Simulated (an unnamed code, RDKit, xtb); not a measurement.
# C3H7FGeO: ranking a sample of isomers, part 2 of 2

Which of a sample of isomers of C3H7FGeO is the most stable in the gas at 298.15 K, and what are its properties? The sample is small against all isomers, and the most stable one of this formula need not be in it.

xtb, the unnamed code and PySCF; isolated molecules. Earlier steps stand in the parts before.

### 6 After refinement

| label | spin | r2SCAN-D4/def2-SVP (kcal/mol) | r2SCAN-D4/def2-SVP, relaxed (kcal/mol) | time |
| --- | --- | --- | --- | --- |
| c038b | singlet | 0.0 | 0.0 | 53 s |
| c026b | singlet | 3.4 | 6.3 | 59 s |
| c387c | singlet | 22.0 | 24.4 | 25 s |

c038b: Bond lengths: C1–C2 1.347 Å, C2–C3 1.495 Å, F4–Ge5 1.731 Å, C2–O6 1.361 Å, Ge5–O6 1.788 Å, C1–H7 1.091 Å, C1–H8 1.095 Å, C3–H9 1.102 Å, C3–H10 1.102 Å, C3–H11 1.097 Å, Ge5–H12 1.530 Å, Ge5–H13 1.530 Å. Some angles: C1–C2–C3 124.7°, C1–C2–O6 124.3°, C3–C2–O6 111.0°, F4–Ge5–O6 101.2°, C2–O6–Ge5 122.7°, C2–C1–H7 120.4°, C2–C1–H8 122.6°, C2–C3–H9 109.9°, C2–C3–H10 109.9°, C2–C3–H11 111.6°.

c026b: Bond lengths: C1–C2 1.533 Å, C2–C3 1.502 Å, C2–Ge5 1.975 Å, F4–Ge5 1.743 Å, C3–O6 1.206 Å, C1–H7 1.102 Å, C1–H8 1.103 Å, C1–H9 1.101 Å, C2–H10 1.104 Å, C3–H11 1.130 Å, Ge5–H12 1.535 Å, Ge5–H13 1.536 Å. Some angles: C1–C2–C3 113.1°, C1–C2–Ge5 108.9°, C3–C2–Ge5 108.1°, C2–C3–O6 125.3°, C2–Ge5–F4 107.9°, C1–C2–H10 112.8°, C3–C2–H10 108.1°, Ge5–C2–H10 105.5°, C2–C1–H7 111.0°, C2–C1–H8 111.5°.

c387c: Bond lengths: C1–C2 1.348 Å, C2–Ge5 1.943 Å, F4–Ge5 1.749 Å, C2–O6 1.354 Å, C3–O6 1.415 Å, C1–H7 1.092 Å, C1–H8 1.094 Å, C3–H9 1.097 Å, C3–H10 1.105 Å, C3–H11 1.105 Å, Ge5–H12 1.533 Å, Ge5–H13 1.532 Å. Some angles: C1–C2–Ge5 121.9°, C1–C2–O6 126.7°, Ge5–C2–O6 111.5°, C2–Ge5–F4 107.9°, C2–O6–C3 117.4°, C2–C1–H7 119.1°, C2–C1–H8 123.7°, C2–Ge5–H12 110.2°, C2–Ge5–H13 112.1°, F4–Ge5–H12 106.3°.

### 7 Harmonic analysis of the finalists

The lowest few in one piece go on as finalists. In this search the thermal terms come from GFN2-xTB at its own nearest minimum. The first, c038b:

File start.xyz:

```xyz
13
c038b
C      0.634645     2.353921     0.253445
C      1.614136     1.504893    -0.112023
C      1.784917     0.946058    -1.487731
F      4.079184     0.646779     2.961622
Ge     2.678303     1.522992     2.446437
O      2.581314     1.041814     0.726905
H     -0.109076     2.684981    -0.472826
H      0.540799     2.742358     1.273214
H      1.745524    -0.154818    -1.452480
H      2.777958     1.217058    -1.881517
H      1.010215     1.314908    -2.172006
H      1.477866     0.982336     3.225610
H      2.988875     3.015564     2.570321
```

Launch:

```console
$ xtb start.xyz --gfn 2 --ohess tight
```

The program printed, cut to the lines that bear on the results:

```text
* xtb version 6.7.1
[...]
          :  # basis functions                  37          :
[...]
          :  # electrons                        36          :
[...]
          :  Hamiltonian                  GFN2-xTB          :
[...]
          :  net charge                          0          :
          :  unpaired electrons                  0          :
[...]
   *** convergence criteria satisfied after 12 iterations ***
[...]
   *** GEOMETRY OPTIMIZATION CONVERGED AFTER 10 ITERATIONS ***
[...]
   *** convergence criteria satisfied after 3 iterations ***
[...]
         ::                     SUMMARY                     ::
         :::::::::::::::::::::::::::::::::::::::::::::::::::::
         :: total energy             -20.762109382266 Eh    ::
         :: gradient norm              0.000093331039 Eh/a0 ::
         :: HOMO-LUMO gap              5.205081919216 eV    ::
         ::.................................................::
         :: SCC energy               -20.951008451982 Eh    ::
         :: -> isotropic ES            0.023336005711 Eh    ::
         :: -> anisotropic ES          0.001421831272 Eh    ::
         :: -> anisotropic XC          0.005196823155 Eh    ::
         :: -> dispersion             -0.007505694926 Eh    ::
         :: repulsion energy           0.188899069716 Eh    ::
         :: add. restraining           0.000000000000 Eh    ::
         :: total charge              -0.000000000000 e     ::
         :::::::::::::::::::::::::::::::::::::::::::::::::::::
[...]
        18        2.0000           -0.3939231             -10.7192 (HOMO)
        19                         -0.2026398              -5.5141 (LUMO)
[...]
molecular dipole:
                 x           y           z       tot (Debye)
 q only:       -0.849       0.553      -0.258
   full:       -0.950       0.611      -0.309       2.976
molecular quadrupole (traceless):
[...]
          | TOTAL ENERGY              -20.762109382266 Eh   |
          | TOTAL ENTHALPY            -20.664205605684 Eh   |
          | TOTAL FREE ENERGY         -20.708269883067 Eh   |
          | GRADIENT NORM               0.000093344711 Eh/α |
[...]
```

### 8 Thermal terms of the finalists

As xtb prints them, at 298.15 K, with its own treatment of low modes:

| label | SMILES | spin | lowest mode (cm⁻¹) | zero-point (kcal/mol) | G − E (kcal/mol) |
| --- | --- | --- | --- | --- | --- |
| c038b | C=C(C)[O][GeH2][F] | singlet | 53 | 55.3 | 33.8 |
| c026b | C[C@H](C=O)[GeH2][F] | singlet | 51 | 55.3 | 33.9 |
| c387c | C=[C](OC)[GeH2][F] | singlet | 40 | 55.4 | 34.1 |

### 9 The final energy

Single points at CCSD(T)/def2-SVP + MP2/def2-TZVPP - MP2/def2-SVP on the refined geometries decide the order.

c038b, CCSD(T)/def2-SVP:

File input.yaml:

```yaml
crystal:
  periodic: [false, false, false]
  atoms:
    - {symbol: C, position_ang: [0.634645, 2.353921, 0.253445]}
    - {symbol: C, position_ang: [1.614136, 1.504893, -0.112023]}
    - {symbol: C, position_ang: [1.784917, 0.946058, -1.487731]}
    - {symbol: F, position_ang: [4.079184, 0.646779, 2.961622]}
    - {symbol: Ge, position_ang: [2.678303, 1.522992, 2.446437]}
    - {symbol: O, position_ang: [2.581314, 1.041814, 0.726905]}
    - {symbol: H, position_ang: [-0.109076, 2.684981, -0.472826]}
    - {symbol: H, position_ang: [0.540799, 2.742358, 1.273214]}
    - {symbol: H, position_ang: [1.745524, -0.154818, -1.452480]}
    - {symbol: H, position_ang: [2.777958, 1.217058, -1.881517]}
    - {symbol: H, position_ang: [1.010215, 1.314908, -2.172006]}
    - {symbol: H, position_ang: [1.477866, 0.982336, 3.225610]}
    - {symbol: H, position_ang: [2.988875, 3.015564, 2.570321]}
basis:
  gaussian: {orbitals: def2-SVP}
correlation: {method: ccsd_t, frozen_orbitals: {H: 0, C: 1, Ge: 9, F: 1, O: 1}}
```

Launch:

```console
$ dft run input.yaml --threads 4 --pin off --max-ram 7830MiB --events-out events.jsonl --progress --plain --runs-dir runs
```

The program printed, cut to the lines that bear on the results:

```text
Warning: RAYON_NUM_THREADS=4 ignored (pool sized by the plan → 4); use --threads N
Functional definition: HF
  name "HF"
[...]
1370 factors; integrals over basis functions are off by at most 1.3e-3 eV
[...]
mean field -64406.38532172 eV, -2366.8910043573 hartree, gradient 9.0e-7 eV, S^2 0.000000; 0 other end points of the search recorded, 0 dependent functions left out
14 core orbitals not correlated: weight in the atoms' cores, before any rotation towards them, 1.000 or more for the frozen orbitals, at most 0.000 for the correlated occupied ones
reference -64406.38532172 eV, -2366.8910043573 hartree; 23, 23 occupied and 100, 100 virtual orbitals, 1370 factors
second order -27.42744999 eV of doubles, -0.00000000 eV of singles
cycle   1  -27.58686840 eV  change   -1.6e-1 eV  update   1.3e-1
[...]
cycle   9  -28.52184530 eV  change   -2.3e-5 eV  update   3.5e-5
perturbative correction -0.81493848 eV, -0.0299484368 hartree
Total energy: -64435.72210550 eV, -2367.9691112761 hartree
```

Run time: 23 s. Hardware: 4 threads of Arm Neoverse V2, shared host; peak memory 1.1 GiB.

### 10 c038b at MP2/def2-TZVPP

input.yaml: that of step 9 with these lines changed.

```diff
@@ -17,3 +17,6 @@
 basis:
-  gaussian: {orbitals: def2-SVP}
-correlation: {method: ccsd_t, frozen_orbitals: {H: 0, C: 1, Ge: 9, F: 1, O: 1}}
+  gaussian:
+    orbitals: def2-TZVPP
+correlation:
+  method: mp2
+  frozen_orbitals: {H: 0, C: 1, Ge: 9, F: 1, O: 1}
```

Launch:

```console
$ dft run input.yaml --threads 4 --pin off --max-ram 7830MiB --events-out events.jsonl --progress --plain --runs-dir runs
```

The program printed:

```text
Warning: RAYON_NUM_THREADS=4 ignored (pool sized by the plan → 4); use --threads N
[... 2 set-up lines as earlier in the session ...]
  exchange = exact_x
  correlation = 0
1840 factors; integrals over basis functions are off by at most 1.1e-3 eV
mean field evaluation 1: about -64417.8786 eV, gradient 4.8e1 eV
mean field evaluation 2: about -64418.1680 eV, gradient 4.8e1 eV
mean field evaluation 4: about -64423.1452 eV, gradient 5.4e0 eV
mean field evaluation 8: about -64423.2306 eV, gradient 4.1e-1 eV
mean field evaluation 16: about -64423.2320 eV, gradient 1.6e-6 eV
mean field -64423.23196977 eV, -2367.5101072540 hartree, gradient 1.6e-6 eV, S^2 0.000000; 0 other end points of the search recorded, 0 dependent functions left out
14 core orbitals not correlated: weight in the atoms' cores, before any rotation towards them, 1.000 or more for the frozen orbitals, at most 0.000 for the correlated occupied ones
reference -64423.23196977 eV, -2367.5101072540 hartree; 23, 23 occupied and 264, 264 virtual orbitals, 1840 factors
second order -33.68632232 eV of doubles, -0.00000000 eV of singles
Total energy: -64456.91829209 eV, -2368.7480567659 hartree
```

It took 5.7 s on 4 threads of Arm Neoverse V2, shared host; peak memory 0.93 GiB.

### 11 c026b at CCSD(T)/def2-SVP

File input.yaml:

```yaml
crystal:
  periodic: [false, false, false]
  atoms:
    - symbol: C
      position_ang: [-0.933813, -0.514856, 1.074354]
    - symbol: C
      position_ang: [0.344948, -0.022857, 0.387766]
    - symbol: C
      position_ang: [0.638123, 1.425158, 0.657104]
    - symbol: F
      position_ang: [1.676595, 0.152199, -2.305019]
    - symbol: Ge
      position_ang: [0.154419, -0.259211, -1.563274]
    - symbol: O
      position_ang: [1.738035, 1.897215, 0.806951]
    - symbol: H
      position_ang: [-0.834203, -0.475582, 2.170960]
    - symbol: H
      position_ang: [-1.803306, 0.106667, 0.801020]
    - symbol: H
      position_ang: [-1.169782, -1.555509, 0.802923]
    - symbol: H
      position_ang: [1.234897, -0.611701, 0.669925]
    - symbol: H
      position_ang: [-0.284361, 2.076208, 0.695023]
    - symbol: H
      position_ang: [-0.118948, -1.735121, -1.885450]
    - symbol: H
      position_ang: [-0.896919, 0.692904, -2.152322]
basis:
  gaussian:
    orbitals: def2-SVP
correlation:
  method: ccsd_t
  frozen_orbitals: {H: 0, C: 1, Ge: 9, F: 1, O: 1}
```

Launch:

```console
$ dft run input.yaml --threads 4 --pin off --max-ram 7830MiB --events-out events.jsonl --progress --plain --runs-dir runs
```

The program printed, cut to the lines that bear on the results:

```text
Warning: RAYON_NUM_THREADS=4 ignored (pool sized by the plan → 4); use --threads N
[... 2 set-up lines as earlier in the session ...]
[...]
1371 factors; integrals over basis functions are off by at most 1.3e-3 eV
[...]
mean field -64406.03459499 eV, -2366.8781153876 hartree, gradient 1.8e-6 eV, S^2 0.000000; 0 other end points of the search recorded, 0 dependent functions left out
14 core orbitals not correlated: weight in the atoms' cores, before any rotation towards them, 1.000 or more for the frozen orbitals, at most 0.000 for the correlated occupied ones
reference -64406.03459499 eV, -2366.8781153876 hartree; 23, 23 occupied and 100, 100 virtual orbitals, 1371 factors
second order -27.57562767 eV of doubles, -0.00000000 eV of singles
cycle   1  -27.67312156 eV  change   -9.7e-2 eV  update   1.3e-1
[...]
cycle   9  -28.63621075 eV  change   -2.2e-5 eV  update   4.4e-5
perturbative correction -0.82797718 eV, -0.0304276002 hartree
Total energy: -64435.49878292 eV, -2367.9609043227 hartree
```

Run time: 23 s. Hardware: 4 threads of Arm Neoverse V2, shared host; peak memory 1.1 GiB.

### 12 Putting it together

Energies in kcal/mol from c038b; G adds the thermal terms to the CCSD(T)/def2-SVP + MP2/def2-TZVPP - MP2/def2-SVP energy. The columns left of the relaxed level are at the tight-binding geometries.

| label | SMILES | spin | GFN2-xTB | HF/STO-3G | r2SCAN-D4/def2-SVP | r2SCAN-D4/def2-SVP, relaxed | HF/def2-SVP | MP2/def2-SVP | CCSD(T)/def2-SVP + MP2/def2-TZVPP - MP2/def2-SVP | G | share at equilibrium | T1 |
| --- | --- | --- | --- | --- | --- | --- | --- | --- | --- | --- | --- | --- |
| c038b | C=C(C)[O][GeH2][F] | singlet | 0.0 | 0.0 | 0.0 | 0.0 | 0.0 | 0.0 | 0.0 | 0.0 | 100.0 % | 0.012 |
| c026b | C[C@H](C=O)[GeH2][F] | singlet | 20.2 | 3.9 | 3.4 | 6.3 | 8.1 | 4.7 | 7.5 | 7.6 | < 0.1 % | 0.013 |
| c387c | C=[C](OC)[GeH2][F] | singlet | 24.8 | 16.8 | 22.0 | 24.4 | 26.1 | 26.8 | 25.5 | 25.8 | < 0.1 % | 0.012 |

Lowest found: c038b, `C=C(C)[O][GeH2][F]`, a singlet. Bond lengths: C1–C2 1.347 Å, C2–C3 1.495 Å, F4–Ge5 1.731 Å, C2–O6 1.361 Å, Ge5–O6 1.788 Å, C1–H7 1.091 Å, C1–H8 1.095 Å, C3–H9 1.102 Å, C3–H10 1.102 Å, C3–H11 1.097 Å, Ge5–H12 1.530 Å, Ge5–H13 1.530 Å. Some angles: C1–C2–C3 124.7°, C1–C2–O6 124.3°, C3–C2–O6 111.0°, F4–Ge5–O6 101.2°, C2–O6–Ge5 122.7°, C2–C1–H7 120.4°, C2–C1–H8 122.6°, C2–C3–H9 109.9°, C2–C3–H10 109.9°, C2–C3–H11 111.6°.

```xyz
13

C     0.6346    2.3539    0.2534
C     1.6141    1.5049   -0.1120
C     1.7849    0.9461   -1.4877
F     4.0792    0.6468    2.9616
Ge    2.6783    1.5230    2.4464
O     2.5813    1.0418    0.7269
H    -0.1091    2.6850   -0.4728
H     0.5408    2.7424    1.2732
H     1.7455   -0.1548   -1.4525
H     2.7780    1.2171   -1.8815
H     1.0102    1.3149   -2.1720
H     1.4779    0.9823    3.2256
H     2.9889    3.0156    2.5703
```

### 13 Summary of results

What follows sums up all 2 parts.

| quantity | value |
| --- | --- |
| lowest structure found | C=C(C)[O][GeH2][F], singlet |
| next finalist | C[C@H](C=O)[GeH2][F], singlet, 7.6 kcal/mol higher in G |
| share at equilibrium, among the finalists | 100.0 % |
| funnel | 21 starts, 18 minima at GFN2-xTB, 8 screening runs, 3 relaxed, 3 ranked |

The lowest structure found is `C=C(C)[O][GeH2][F]`. The margin of 7.6 kcal/mol over the next finalist is beyond the usual error of the last level; it says nothing of structures that weren't ranked. GFN2-xTB, HF/STO-3G, r2SCAN-D4/def2-SVP, r2SCAN-D4/def2-SVP, relaxed, HF/def2-SVP and MP2/def2-SVP already put its bonding pattern lowest among the structures in one piece. One minimum inside the window was never screened. The search is not exhaustive (a finite list of starts, one conformer a finalist), so a lower isomer can't be ruled out. Only 9 drawn patterns were tried, so whole families of isomers are missing, and the result ranks this sample alone. The lowest isomer need not be the one that is made and kept in a bottle, which depends on barriers.
